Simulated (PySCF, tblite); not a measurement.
# C₆H₁₁AsBN: geometry, infrared bands and NMR shifts

What infrared bands and NMR shifts should C₆H₁₁AsBN (`C[AsH2+][BH2-]CC#CCC#N`) show?

The runs use tblite 0.8.0 and PySCF 2.14.0, with density-fitted response routines of our own; the level of theory stands in each step. All values are computed, except where a source is named. Atoms are numbered from 0 throughout.

## 1. Starting geometry

20 atoms, charge 0, multiplicity 1; geometry from: force field or distance geometry start.

Bonds of the start (Å): C0–As1 1.95, As1–B2 2.05, B2–C3 1.61, C3–C4 1.47, C4–C5 1.20, C5–C6 1.47, C6–C7 1.47, C7–N8 1.16, C0–H9 1.12, C0–H10 1.11, C0–H11 1.11, As1–H12 1.57, As1–H13 1.57, B2–H14 1.18, B2–H15 1.20, C3–H16 1.10, C3–H17 1.11, C6–H18 1.11, C6–H19 1.11.

## 2. Relaxing the molecule with GFN2-xTB

The job: settings as JSON, then the geometry in Å.

```
{"job": {"kind": "relax", "xc": "GFN2-xTB", "basis": "xTB"}, "charge": 0, "multiplicity": 1}
C     -3.021300    -0.947000     0.446000
As    -1.138900    -1.463600     0.338400
B     -0.723300    -0.689700    -1.509100
C     -0.391500     0.886500    -1.420200
C      0.893300     1.082800    -0.730000
C      1.944200     1.247600    -0.179000
C      3.228500     1.444900     0.504800
C      3.344000     0.497700     1.622300
N      3.429800    -0.260300     2.496300
H     -3.460100    -1.291100     1.415200
H     -3.119800     0.158100     0.381000
H     -3.593600    -1.413100    -0.388300
H     -1.231400    -3.024600     0.266200
H     -0.480600    -0.579200     1.455600
H      0.181300    -1.267400    -1.993300
H     -1.688100    -0.834900    -2.200000
H     -0.334700     1.311200    -2.430400
H     -1.190300     1.397400    -0.846500
H      3.283000     2.481000     0.907200
H      4.064300     1.274200    -0.200100
```

Launch:

```console
> OMP_NUM_THREADS=1 python probes_run.py task.json out
```

The driver reads the jobs from task.json and runs them one after another.

What it wrote:

```text
step      E/eV     max force
  0    -675.39928    2.101
  1    -675.48892    5.226
  2    -675.74747    1.912
  3    -675.85289    4.682
  4    -676.03283    2.741
  5    -676.12307    0.911
  6    -676.19452    0.747
  7    -676.22353    0.706
  8    -676.25913    0.552
  9    -676.28286    0.400
 10    -676.30054    0.395
 11    -676.31206    0.253
 12    -676.31828    0.217
 13    -676.32165    0.153
 14    -676.32434    0.137
 15    -676.32635    0.094
 16    -676.32813    0.132
 17    -676.32977    0.129
 18    -676.33129    0.103
 19    -676.33274    0.080
 20    -676.33409    0.086
 21    -676.33528    0.073
 22    -676.33618    0.073
 23    -676.33676    0.062
 24    -676.33722    0.064
 25    -676.33779    0.065
 26    -676.33863    0.081
 27    -676.33976    0.095
 28    -676.34100    0.108
 29    -676.34212    0.092
 30    -676.34311    0.084
 31    -676.34405    0.073
 32    -676.34502    0.078
 33    -676.34600    0.096
 34    -676.34693    0.088
 35    -676.34784    0.082
 36    -676.34890    0.068
 37    -676.35017    0.109
 38    -676.35136    0.109
 39    -676.35209    0.056
 40    -676.35245    0.044
 41    -676.35273    0.042
 42    -676.35311    0.069
 43    -676.35355    0.067
 44    -676.35392    0.050
 45    -676.35420    0.037
 46    -676.35450    0.057
 47    -676.35495    0.079
 48    -676.35556    0.077
 49    -676.35625    0.060
 50    -676.35698    0.072
 51    -676.35792    0.091
 52    -676.35948    0.143
 53    -676.36196    0.167
 54    -676.36491    0.137
 55    -676.36742    0.106
 56    -676.36960    0.123
 57    -676.37211    0.192
 58    -676.37507    0.230
 59    -676.37696    0.339
 60    -676.38006    0.116
 61    -676.38198    0.108
 62    -676.38387    0.150
 63    -676.38646    0.162
 64    -676.38971    0.151
 65    -676.39239    0.127
 66    -676.39453    0.116
 67    -676.39678    0.118
 68    -676.39943    0.116
 69    -676.40234    0.106
 70    -676.40461    0.129
 71    -676.40666    0.136
 72    -676.40895    0.119
 73    -676.41124    0.120
 74    -676.41308    0.099
 75    -676.41444    0.088
 76    -676.41541    0.084
 77    -676.41619    0.104
 78    -676.41716    0.089
 79    -676.41850    0.079
 80    -676.41945    0.065
 81    -676.41999    0.049
 82    -676.42043    0.054
 83    -676.42096    0.050
 84    -676.42167    0.075
 85    -676.42235    0.062
 86    -676.42284    0.052
 87    -676.42324    0.047
 88    -676.42374    0.057
 89    -676.42434    0.068
 90    -676.42490    0.056
 91    -676.42530    0.054
 92    -676.42565    0.050
 93    -676.42611    0.063
 94    -676.42684    0.094
 95    -676.42782    0.110
 96    -676.42891    0.096
 97    -676.42995    0.082
 98    -676.43091    0.075
 99    -676.43189    0.117
100    -676.43301    0.127
101    -676.43420    0.104
102    -676.43523    0.115
103    -676.43600    0.062
104    -676.43666    0.115
105    -676.43740    0.097
106    -676.43829    0.240
107    -676.43906    0.187
108    -676.43976    0.071
109    -676.44050    0.103
110    -676.44139    0.097
111    -676.44311    0.118
112    -676.44504    0.091
113    -676.44722    0.116
114    -676.45114    0.145
115    -676.45476    0.182
116    -676.45942    0.148
117    -676.45765    0.354
118    -676.46547    0.109
119    -676.46885    0.094
120    -676.47753    0.164
121    -676.48137    0.157
122    -676.48373    0.151
123    -676.48571    0.118
124    -676.48702    0.108
125    -676.48801    0.139
126    -676.48880    0.086
127    -676.48949    0.069
128    -676.49057    0.052
129    -676.49127    0.052
130    -676.49193    0.047
131    -676.49240    0.036
132    -676.49270    0.036
133    -676.49291    0.033
134    -676.49308    0.025
135    -676.49323    0.026
136    -676.49339    0.028
137    -676.49356    0.032
138    -676.49374    0.036
139    -676.49393    0.032
140    -676.49415    0.027
141    -676.49438    0.032
142    -676.49458    0.033
143    -676.49478    0.034
144    -676.49499    0.033
145    -676.49527    0.043
146    -676.49561    0.048
147    -676.49600    0.039
148    -676.49633    0.038
149    -676.49656    0.033
150    -676.49676    0.031
151    -676.49701    0.033
152    -676.49730    0.031
153    -676.49759    0.032
154    -676.49785    0.039
155    -676.49805    0.040
156    -676.49826    0.040
157    -676.49847    0.046
158    -676.49866    0.043
159    -676.49882    0.033
160    -676.49895    0.028
161    -676.49907    0.031
162    -676.49919    0.022
163    -676.49930    0.028
164    -676.49940    0.020
165    -676.49949    0.024
166    -676.49957    0.021
167    -676.49965    0.021
168    -676.49973    0.021
169    -676.49980    0.017
170    -676.49985    0.016
171    -676.49990    0.015
172    -676.49994    0.015
173    -676.49997    0.014
174    -676.50001    0.012
175    -676.50004    0.011
176    -676.50006    0.016
177    -676.50008    0.013
178    -676.50009    0.010
179    -676.50010    0.007
```

The steps of the relaxation: (not every step is listed)

| step | energy from step 0 (eV) | largest force (eV/Å) |
| --- | --- | --- |
| 0 | 0.0000 | 2.1007 |
| 1 | -0.0896 | 5.2257 |
| 2 | -0.3482 | 1.9124 |
| 3 | -0.4536 | 4.6821 |
| 4 | -0.6336 | 2.7412 |
| 5 | -0.7238 | 0.9106 |
| 6 | -0.7952 | 0.7465 |
| 7 | -0.8243 | 0.7063 |
| 8 | -0.8599 | 0.5519 |
| 24 | -0.9379 | 0.0638 |
| 40 | -0.9532 | 0.0441 |
| 56 | -0.9703 | 0.1229 |
| 72 | -1.0097 | 0.1188 |
| 88 | -1.0245 | 0.0567 |
| 104 | -1.0374 | 0.1150 |
| 120 | -1.0783 | 0.1638 |
| 136 | -1.0941 | 0.0280 |
| 152 | -1.0980 | 0.0315 |
| 168 | -1.1005 | 0.0214 |
| 174 | -1.1007 | 0.0124 |
| 175 | -1.1008 | 0.0114 |
| 176 | -1.1008 | 0.0157 |
| 177 | -1.1008 | 0.0135 |
| 178 | -1.1008 | 0.0098 |
| 179 | -1.1008 | 0.0073 |

Distances of close pairs at the start and the end, largest changes first:

| bond | before (Å) | after (Å) | change (Å) |
| --- | --- | --- | --- |
| As1–H13 | 1.570 | 1.478 | -0.091 |
| As1–B2 | 2.046 | 2.127 | +0.081 |
| As1–H12 | 1.565 | 1.490 | -0.076 |
| B2–C3 | 1.613 | 1.644 | +0.031 |
| C3–C4 | 1.472 | 1.441 | -0.030 |
| C0–H9 | 1.118 | 1.088 | -0.030 |
| C6–C7 | 1.469 | 1.443 | -0.027 |
| C0–H11 | 1.114 | 1.092 | -0.021 |

The end geometry stands in the next job.

## 3. Vibrational analysis with GFN2-xTB

The job: settings as JSON, then the geometry in Å.

```
{"job": {"kind": "ir", "xc": "GFN2-xTB", "basis": "xTB"}, "charge": 0, "multiplicity": 1}
C     -1.809560    -0.493844     1.165878
As    -0.775518    -1.486775    -0.157230
B     -0.718553    -0.748386    -2.151214
C     -0.379098     0.856097    -2.032597
C      0.630087     1.079172    -1.027936
C      1.463468     1.261641    -0.180622
C      2.400780     1.350231     0.936037
C      1.918613     0.388120     1.896668
N      1.452217    -0.397083     2.586859
H     -1.850981    -1.020483     2.117329
H     -1.339787     0.478688     1.317694
H     -2.822370    -0.336736     0.787755
H     -1.413297    -2.823238     0.003606
H      0.407210    -1.851692     0.651053
H      0.128141    -1.387732    -2.689167
H     -1.821537    -0.979165    -2.542805
H     -0.029705     1.247640    -2.989769
H     -1.267148     1.432799    -1.752762
H      2.406077     2.352824     1.376583
H      3.415813     1.088602     0.620399
```

What it wrote:

```text
mode    cm-1     km/mol
  1      34.7      9.37
  2      49.4      6.03
  3      59.5      2.63
  4      73.4      0.96
  5      90.5      1.09
  6     115.1      2.30
  7     125.4      1.12
  8     188.8      9.07
  9     214.7      7.12
 10     265.6      4.05
 11     297.9      5.59
 12     306.6      1.29
 13     321.7      6.02
 14     365.1      2.55
 15     444.8      6.31
 16     532.4      8.80
 17     592.5     71.40
 18     606.8      2.16
 19     657.3     14.14
 20     666.1     18.35
 21     764.7      4.38
 22     807.9      3.91
 23     849.1    189.45
 24     862.2     16.49
 25     886.0     60.77
 26     897.8      8.56
 27     955.7     32.20
 28     973.9     77.13
 29     978.9    133.56
 30    1016.1     37.26
 31    1095.7      1.03
 32    1126.8      7.46
 33    1171.7     30.14
 34    1189.2     54.91
 35    1227.0     22.90
 36    1255.7     48.44
 37    1293.8      3.60
 38    1394.1      8.16
 39    1426.0      1.82
 40    1437.5      1.99
 41    1455.1      3.28
 42    1997.1    552.97
 43    2076.6    373.28
 44    2374.6     55.27
 45    2395.8    208.36
 46    2415.9    177.09
 47    2452.0    154.62
 48    2923.5     48.07
 49    2929.7     14.70
 50    2944.7     17.37
 51    2954.1     19.26
 52    2974.9     50.32
 53    2977.5     15.41
 54    2998.6      9.75
```

The strongest bands and the atoms that carry them (share of the mass-weighted mode):

| cm⁻¹ | km/mol | atoms |
| --- | --- | --- |
| 849 | 189.4 | H9 30 %, H13 14 %, C0 13 %, H11 13 % |
| 974 | 77.1 | C6 25 %, H12 14 %, N8 14 %, H13 13 % |
| 979 | 133.6 | H12 21 %, H13 20 %, C6 18 %, H14 10 % |
| 1997 | 553.0 | H12 99 % |
| 2077 | 373.3 | H13 99 % |
| 2396 | 208.4 | C7 59 %, N8 39 % |
| 2416 | 177.1 | H15 90 % |
| 2452 | 154.6 | H14 91 % |

## 4. Nuclear shieldings: PBE0/pcSseg-1

The job, as its differences from that of step 3:

```diff
@@ -1,2 +1,2 @@
-{"job": {"kind": "ir", "xc": "GFN2-xTB", "basis": "xTB"}, "charge": 0, "multiplicity": 1}
+{"job": {"kind": "nmr", "xc": "PBE0", "basis": "pcSseg-1"}, "charge": 0, "multiplicity": 1}
 C     -1.809560    -0.493844     1.165878
```

Level: GIAO PBE0/pcSseg-1 NMR shielding, non-relativistic, gas phase.

What it wrote:

```text
coarse grid: 75904 points
cycle   1  E = -2549.5796446340  dE =  2.635e-01  |g| = 9.408e-01  |ddm| = 4.508e+00
cycle   2  E = -2549.3971105616  dE =  1.825e-01  |g| = 1.239e+00  |ddm| = 1.555e+00
cycle   3  E = -2549.6499991679  dE = -2.529e-01  |g| = 4.790e-01  |ddm| = 1.113e+00
cycle   4  E = -2549.6988921320  dE = -4.889e-02  |g| = 8.946e-02  |ddm| = 3.627e-01
cycle   5  E = -2549.7002556055  dE = -1.363e-03  |g| = 2.120e-02  |ddm| = 7.878e-02
cycle   6  E = -2549.7003360153  dE = -8.041e-05  |g| = 1.117e-02  |ddm| = 2.384e-02
cycle   7  E = -2549.7003647277  dE = -2.871e-05  |g| = 2.613e-03  |ddm| = 1.015e-02
cycle   8  E = -2549.7003663198  dE = -1.592e-06  |g| = 6.168e-04  |ddm| = 3.079e-03
final grid: 161616 points
cycle   9  E = -2549.7003309925  dE =  1.903e-08  |g| = 8.485e-04  |ddm| = 3.871e-03
cycle  10  E = -2549.7003305758  dE =  4.167e-07  |g| = 1.569e-03  |ddm| = 1.911e-03
cycle  11  E = -2549.7003311501  dE = -5.743e-07  |g| = 3.213e-04  |ddm| = 1.262e-03
cycle  12  E = -2549.7003311744  dE = -2.434e-08  |g| = 2.893e-05  |ddm| = 2.404e-04
cycle  13  E = -2549.7003311746  dE = -1.528e-10  |g| = 1.206e-05  |ddm| = 3.250e-05
converged SCF energy = -2549.7003311746

GIAO shielding tensors (ppm)
atom      isotropic    diamagn.    paramagn.     s11        s22        s33       span
  0 C      184.766     252.564     -67.798    175.063    186.064    193.171     18.107
  1 As    1571.736    2881.079   -1309.344   1470.154   1506.587   1738.467    268.312
  2 B      122.713     184.856     -62.143     97.691    129.792    140.656     42.965
  3 C      183.332     251.394     -68.062    172.546    178.615    198.837     26.291
  4 C       81.168     268.231    -187.062    -23.067      1.578    264.994    288.061
  5 C      116.701     272.109    -155.408     37.004     53.729    259.371    222.367
  6 C      177.137     260.565     -83.428    168.106    178.374    184.932     16.826
  7 C       63.515     267.777    -204.262    -53.592    -45.871    290.009    343.601
  8 N      -28.325     342.147    -370.472   -195.238   -173.100    283.362    478.600
  9 H       30.005      31.064      -1.059     24.669     26.362     38.983     14.314
 10 H       29.986      35.373      -5.387     24.295     28.959     36.705     12.411
 11 H       30.530      30.766      -0.236     25.071     27.323     39.195     14.124
 12 H       27.769      31.073      -3.305     20.550     22.098     40.658     20.109
 13 H       26.676      35.154      -8.478     19.338     22.101     38.587     19.249
 14 H       29.026      29.090      -0.064     24.806     28.236     34.035      9.229
 15 H       29.221      29.082       0.139     24.185     28.818     34.661     10.476
 16 H       30.041      27.574       2.466     24.765     27.228     38.130     13.364
 17 H       30.047      31.041      -0.994     26.624     27.379     36.138      9.514
 18 H       28.526      28.855      -0.329     23.467     26.271     35.841     12.375
 19 H       28.476      28.889      -0.413     23.679     26.232     35.518     11.839
```

It took 1.7 min on 1 thread of Intel Xeon at 2.70GHz, shared host; peak memory 0.98 GiB.

Shifts follow as δ = σ(reference) − σ, with reference shieldings (ppm) from runs at the same level and on the same kind of geometry: 1H TMS 31.72, 13C TMS 186.9, 15N NH3 267.7, 11B BF3·OEt2 100.1, 75As AsH3 1989. The references are single molecules in the gas phase, so shifts against H2O, NH3, PH3, H3PO4 or CFCl3 are not on the usual liquid scales and can be off by tens of ppm. Shifts against hydride references such as AlH4− lie on their own scale. Atoms listed in one row are averaged.

| atoms | environment | σ (ppm) | δ (ppm) |
| --- | --- | --- | --- |
| C7 | nitrile carbon | 63.5 | 123.4 |
| C4 | alkyne carbon | 81.2 | 105.8 |
| C5 | alkyne carbon | 116.7 | 70.2 |
| C6 | sp3 CH2 α to a nitrile | 177.1 | 9.8 |
| C3 | propargylic sp3 CH2 bonded to B | 183.3 | 3.6 |
| C0 | methyl carbon bonded to As | 184.8 | 2.2 |
| H12, H13 | hydrogen on an arsenic bonded to C, B | 27.22 | 4.49 |
| H18, H19 | hydrogen on an sp3 CH2 α to a nitrile | 28.50 | 3.22 |
| H14, H15 | hydrogen on a boron bonded to C, As | 29.12 | 2.59 |
| H16, H17 | hydrogen on a propargylic sp3 CH2 bonded to B | 30.04 | 1.67 |
| H9, H10, H11 | hydrogen on a methyl carbon bonded to As | 30.17 | 1.54 |
| As1 | arsenic bonded to C, B, 2 H | 1572 | 417 |
| B2 | boron bonded to C, As, 2 H | 122.7 | -22.6 |
| N8 | nitrile nitrogen | -28.3 | 296.1 |

Charges from the same density, by scheme (e):

| atoms | Mulliken | IAO | Hirshfeld | ESP fit |
| --- | --- | --- | --- | --- |
| C0 | -0.40 | -0.61 | -0.15 | -0.38 |
| As1 | -0.01 | 0.71 | 0.37 | 0.41 |
| B2 | 0.05 | -0.38 | -0.06 | -0.02 |
| C3 | -0.29 | -0.40 | -0.13 | -0.01 |
| C4 | -0.04 | -0.01 | -0.03 | -0.28 |
| C5 | -0.30 | -0.13 | -0.08 | 0.02 |
| C6 | -0.12 | -0.30 | -0.02 | -0.36 |
| C7 | 0.05 | 0.16 | 0.10 | 0.43 |
| N8 | -0.28 | -0.26 | -0.22 | -0.49 |

Mayer bond orders: C0–As1 1.04, As1–B2 0.65, B2–C3 0.85, C3–C4 1.15, C4–C5 2.59, C5–C6 1.13, C6–C7 1.02, C7–N8 3.00.

## 5. Results

| quantity | value |
| --- | --- |
| strongest single infrared mode (GFN2-xTB) | 1997 cm⁻¹, 553 km/mol |
| zero-point energy (GFN2-xTB) | 90.8 kcal/mol |
| 13C shifts against TMS (PBE0/pcSseg-1) | 123.4, 105.8, 70.2, 9.8, 3.6, 2.2 ppm |
| 1H shifts against TMS (PBE0/pcSseg-1, means over atoms taken as alike) | 4.49, 3.22, 2.59, 1.67, 1.54 ppm |
| 75As shifts against AsH3 (PBE0/pcSseg-1) | 417 ppm |
| 11B shifts against BF3·OEt2 (PBE0/pcSseg-1) | -22.6 ppm |
| 15N shifts against NH3 (PBE0/pcSseg-1) | 296.1 ppm |

What this shows: Over 179 steps the energy fell by 1.101 eV; of the close pairs, As1–H13 changed most, 1.570 to 1.478 Å. No mode is imaginary among the 54: a minimum at this level. The strongest single mode, at 1997 cm⁻¹, moves mainly H12. Unscaled tight-binding wavenumbers are off by several per cent, some by more. Its intensities can rank the bands wrongly. C7 (nitrile carbon) lies farthest downfield among carbon, at 123.4 ppm; C≡N carbons fall here, among the sp2 signals but without a proton. At PBE0/pcSseg-1: The largest span, 479 ppm, is at N8, where the paramagnetic term is -370 ppm. Spin-orbit coupling is left out, which matters for shieldings and couplings at and beside the heavy atoms.
